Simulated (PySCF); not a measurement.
# C3H5NSi (SMILES C#C[SiH2]N=C) at PBE/aug-cc-pVDZ

What is the vertical ionisation energy of C3H5NSi at PBE/aug-cc-pVDZ? 

The results are computed with PySCF 2.14.0.

## 1. The structure to begin with

The species is C3H5NSi (10 atoms), meant as a singlet with charge 0. As SMILES, `C#C[SiH2]N=C`. Geometry: relaxed at GFN2-xTB. This is one conformer, not always the lowest.

Bond lengths: C1–C2 1.203 Å, C2–Si3 1.856 Å, Si3–N4 1.727 Å, N4–C5 1.245 Å, C1–H6 1.053 Å, Si3–H7 1.462 Å, Si3–H8 1.462 Å, C5–H9 1.089 Å, C5–H10 1.095 Å. Some angles: C1–C2–Si3 176.8°, C2–Si3–N4 115.8°, Si3–N4–C5 134.2°, C2–C1–H6 178.9°, C2–Si3–H7 109.0°, C2–Si3–H8 109.2°, N4–Si3–H7 103.7°, N4–Si3–H8 103.8°, N4–C5–H9 119.4°, N4–C5–H10 124.8°.

## 2. The energy at PBE/aug-cc-pVDZ

calc.py reads:

```python
from pyscf import gto, dft

molecule = gto.M(
    atom='''
C      1.660521    -1.386284     4.317268
C      1.072174    -1.649447     2.137847
Si     0.132281    -1.863270    -1.235219
N     -0.999533     0.892045    -2.569650
C     -1.357504     3.075851    -1.768632
H      2.189890    -1.191019     6.224890
H      2.362271    -2.460650    -2.753709
H     -1.979280    -3.628860    -1.478314
H     -2.109388     4.507564    -3.040021
H     -0.971452     3.704071     0.165521
''',
    unit='bohr',
    verbose=3,
    max_memory=1860,
    basis='aug-cc-pvdz',
    spin=0,
)

mf = dft.RKS(molecule)
mf.xc = 'pbe'
mf.conv_tol = 1e-10
mf.grids.level = 4
mf.kernel()
if not mf.converged:
    mf = mf.newton().run(mf.mo_coeff, mf.mo_occ)

e_tot = mf.e_tot
print('E = %.10f Eh' % e_tot)
```

Started as:

```
$ OMP_NUM_THREADS=1 python calc.py
```

Log:

```text
converged SCF energy = -461.127544984381
E = -461.1275449844 Eh
```

It took 42 s on 1 thread of Arm Neoverse V1, shared host; peak memory 1.3 GiB.

## 3. The doublet cation, same level

input.py reads:

```python
from pyscf import gto, dft

molecule = gto.M(
    atom='''
C    0.878710  -0.733590   2.284600
C    0.567370  -0.872850   1.131300
Si   0.070000  -0.986000  -0.653650
N   -0.528930   0.472050  -1.359800
C   -0.718360   1.627670  -0.935920
H    1.158840  -0.630260   3.294070
H    1.250060  -1.302120  -1.457200
H   -1.047390  -1.920310  -0.782290
H   -1.116240   2.385300  -1.608710
H   -0.514070   1.960110   0.087590
''',
    verbose=3,
    max_memory=1860,
    charge=1,
    basis='aug-cc-pvdz',
    spin=1,
)

ks = dft.UKS(molecule, xc='pbe')
ks.conv_tol = 1e-10
ks.grids.level = 4
ks.kernel()
if not ks.converged:
    ks = ks.newton().run(ks.mo_coeff, ks.mo_occ)

etot = ks.e_tot
print('E = %.10f Eh' % etot)
```

Started as:

```
$ OMP_NUM_THREADS=1 python input.py
```

Log:

```text
converged SCF energy = -460.797867024217  <S^2> = 0.75522662  2S+1 = 2.0052198
E = -460.7978670242 Eh
```

It took 98 s on 1 thread of Arm Neoverse V1, shared host; peak memory 1.3 GiB.

## 4. Outcome

Level: PBE/aug-cc-pVDZ.

```
                                          quantity          value
                     singlet C3H5NSi: total energy  -461.12754 Eh
                    singlet C3H5NSi: dipole moment         1.47 D
                      singlet C3H5NSi: HOMO energy       -5.77 eV
                      singlet C3H5NSi: LUMO energy       -2.06 eV
                    singlet C3H5NSi: HOMO–LUMO gap        3.71 eV
                      doublet cation: total energy  -460.79787 Eh
doublet cation: HOMO energy (highest over α and β)      -12.22 eV
 doublet cation: LUMO energy (lowest over α and β)      -12.01 eV
                              doublet cation: ⟨S²⟩          0.755
vertical ionisation energy (to the doublet cation)       8.971 eV
```

**Reading.** The vertical ionisation energy comes to 8.97 eV (207 kcal/mol). The negative HOMO energy of the first species, 5.77 eV, lies 3.20 eV below that difference. Mulliken charges (singlet C3H5NSi) run from -1.08 on C2 to +1.75 on C1; in a basis this large or diffuse they mean little.
